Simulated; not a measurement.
CGe (charge -1), a test of scalar relativity

Computed with the DFT code, driven from Python.

Typed at the interpreter:
```pycon
>>> from dataclasses import dataclass
>>> import warnings
>>> import dft as az
>>> import numpy as np
>>> @dataclass(frozen=True)
... class RunConfig:
...     xc: str = 'PBE'
...     dispersion: str = 'd3bj'
...     net_charge: int = -1
...
>>> settings = RunConfig()
>>> warnings.simplefilter('ignore', az.DeckWarning)
>>> geometry_ang = [
...     ('Ge', [0.0, 0.0, 0.0]),
...     ('C', [0.0, 0.0, 1.97]),
... ]
>>> system = az.Crystal.molecule()
>>> for symbol, xyz in geometry_ang:
...     system = system.atom(symbol, xyz)
...
>>> setup = (
...     system.calculation()
...     .functional(settings.xc, dispersion=settings.dispersion)
...     .charge(settings.net_charge)
...     .spin('collinear', total=1)
...     .forces()
... )
>>> # a set contracted for a scalar-relativistic Hamiltonian goes with the relativistic run
>>> sets = {'none': 'cc-pVTZ', 'scalar': 'cc-pVTZ-DK'}
>>> found = {kind: setup.basis(gaussian=basis).pseudopotentials(relativity=kind).run().report for kind, basis in sets.items()}
>>> for kind, each in found.items():
...     dipole = 4.803205 * np.linalg.norm(each['charge_distribution']['dipole_moment_e_ang'])
...     print(f'{kind:7s} E = {each["free_energy_ev"]:.4f} eV  dipole {dipole:.3f} D  largest force component {np.abs(each["forces_ev_ang"]).max():.4f} eV/A')
...
none    E = -57542.6672 eV  dipole 3.325 D  largest force component 3.5804 eV/A
scalar  E = -58136.3902 eV  dipole 3.400 D  largest force component 3.5996 eV/A
>>> print(f'relativity lowers the total energy by {found["none"]["free_energy_ev"] - found["scalar"]["free_energy_ev"]:.3f} eV')
relativity lowers the total energy by 593.723 eV
```

Caveats:
- The settings weren't tested for convergence.
- The geometry is a force-field or estimated start, not a minimum of this method. The basis set changes with the Hamiltonian (a set recontracted for scalar relativity), and most of the change in the total lies in the cores.
- The run takes the species as open-shell (spin multiplicity 2), which needn't be its ground state.
- The expectation value of S² is noticeably off S(S+1) in at least one run, so that state is spin-contaminated.
- An ion's dipole depends on the origin; the program takes it about the centre of nuclear charge.
- The spin state was assumed, and another may lie lower.
- Anions want diffuse functions, which this basis lacks.
- The whole script took 16 s on 1 thread of Arm Neoverse V2, on a shared host, peak memory 0.2 GiB.
